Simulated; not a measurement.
# 2 structures of InAg3: ranking of polymorphs by energy in Python

Computed with an electronic-structure code through its Python package. Level of theory: DFT PBEsol, plane waves, PAW.

### Step 1. The structure

InAg3 P-6m2: It takes space group P-6m2 (No. 187, hexagonal). Conventional cell: a = 3.086 Å, b = 3.086 Å, c = 9.473 Å, α = 90.00°, β = 90.00°, γ = 120.00°. In (site symmetry -6m2) has 6 Ag at 2.99 Å and 6 In at 3.09 Å as nearest neighbours. Ag (site symmetry -6m2) has 12 Ag at 2.94 to 3.09 Å as nearest neighbours. Ag (site symmetry 3m) has 9 Ag at 2.94 to 3.09 Å and 3 In at 2.99 Å as nearest neighbours.

InAg3 Pm-3m: Symmetry: Pm-3m, No. 221, cubic system. Conventional cell: a = 4.144 Å, b = 4.144 Å, c = 4.144 Å, α = 90.00°, β = 90.00°, γ = 90.00°. In (site symmetry m-3m) is surrounded by 12 Ag at 2.93 Å. Around Ag (site symmetry 4/mmm) lie 4 In at 2.93 Å and 8 Ag at 2.93 Å.

No structure file is read: the coordinates are typed or built in the script.

### Step 2. The script

polymorphs_inag3.py reads:

```python
"""Which structure of InAg3 is lowest in energy, after relaxing cells and atoms."""

import warnings

import dft as az
import numpy as np
import spglib
from tabulate import tabulate

PHASES = {
    "P-6m2": (
        [[3.085516, 0.0, 0.0], [-1.542758, 2.672135, 0.0], [0.0, 0.0, 9.473259]],
        [
            ("In", [0.0, 0.0, 0.0]),
            ("Ag", [0.0, 0.0, 0.5]),
            ("Ag", [1 / 3, 2 / 3, 0.253195]),
            ("Ag", [1 / 3, 2 / 3, 0.746805]),
        ],
    ),
    "Pm-3m": (
        [[4.144, 0.0, 0.0], [0.0, 4.144, 0.0], [0.0, 0.0, 4.144]],
        [
            ("In", [0.0, 0.0, 0.0]),
            ("Ag", [0.0, 0.5, 0.5]),
            ("Ag", [0.5, 0.0, 0.5]),
            ("Ag", [0.5, 0.5, 0.0]),
        ],
    ),
}


def build(vectors, sites):
    crystal = az.Crystal(lattice=az.Lattice.of(vectors))
    for symbol, position in sites:
        crystal = crystal.atom(symbol, position)
    return crystal


def compute(name, crystal):
    calc = (
        crystal.calculation()
        .functional("PBEsol")
        .basis(520)
        .kpoints(spacing=0.3)  # sampling of the Brillouin zone
        .occupations("gaussian", width=0.1)
        .stress()  # GPa
        .band_table()
    )
    calc = calc.relax(force_tolerance=0.02, cell=True)
    return calc.run(threads=1, pin="off")


def volume_per_atom(outcome):
    return abs(np.linalg.det(outcome.lattice.cell_ang)) / len(outcome.lattice.sites)


def space_group(outcome):
    sites = outcome.report["lattice"]["sites"]
    kinds = sorted({site["symbol"] for site in sites})
    cell = (outcome.lattice.cell_ang, [site["position_frac"] for site in sites], [kinds.index(site["symbol"]) for site in sites])
    return spglib.get_spacegroup(cell, symprec=0.01)


def pressure_gpa(outcome):
    return float(np.trace(outcome.report["stress_gpa"]) / 3)


def main() -> None:
    warnings.simplefilter("ignore", az.DeckWarning)

    phases = {name: build(*cell) for name, cell in PHASES.items()}

    done = {}
    for name, crystal in phases.items():
        try:
            done[name] = compute(name, crystal)
        except az.NonConvergedError as error:
            print(name, "did not converge:", str(error)[:120])

    energy = {name: o.report["energy_sigma0_ev"] / len(o.lattice.sites) for name, o in done.items()}
    lowest = min(energy.values())
    rows = [(name, len(o.lattice.sites), 1000 * (energy[name] - lowest), volume_per_atom(o), space_group(o), pressure_gpa(o)) for name, o in done.items()]
    rows.sort(key=lambda row: row[2])
    print(tabulate(rows, headers=["phase", "atoms", "dE (meV/atom)", "V (A^3/atom)", "space group", "P (GPa)"], floatfmt=".4f", tablefmt="psql"))
    print("order:", " < ".join(row[0] for row in rows))


if __name__ == "__main__":
    main()
```

### Step 3. The calls as engine input

The engine receives this input (first run):

```yaml
crystal:
  lattice:
    - [3.085516, 0.0, 0.0]
    - [-1.542758, 2.672135, 0.0]
    - [0.0, 0.0, 9.473259]
  atoms:
    - { symbol: In, position: [0.0, 0.0, 0.0] }
    - { symbol: Ag, position: [0.0, 0.0, 0.5] }
    - { symbol: Ag, position: [0.3333333333333333, 0.6666666666666666, 0.253195] }
    - { symbol: Ag, position: [0.3333333333333333, 0.6666666666666666, 0.746805] }
basis:
  ecutwfc: 520.0
kpoints:
  mp_grid:
    kspacing: 0.3
hamiltonian:
  xc: pbesol
scf:
  occupations:
    method: gaussian
    width: 0.1
relax:
  f_tol: 0.02
  cell: {}
output:
  stress: true
  eigenvalues: true
```

### Step 4. Launch

Launch:

```bash
> python polymorphs_inag3.py
```

Q: Estimate wall time and peak memory on 1 thread of Arm Neoverse V2, shared host.

About 49 s, with a peak of 0.48 GiB.
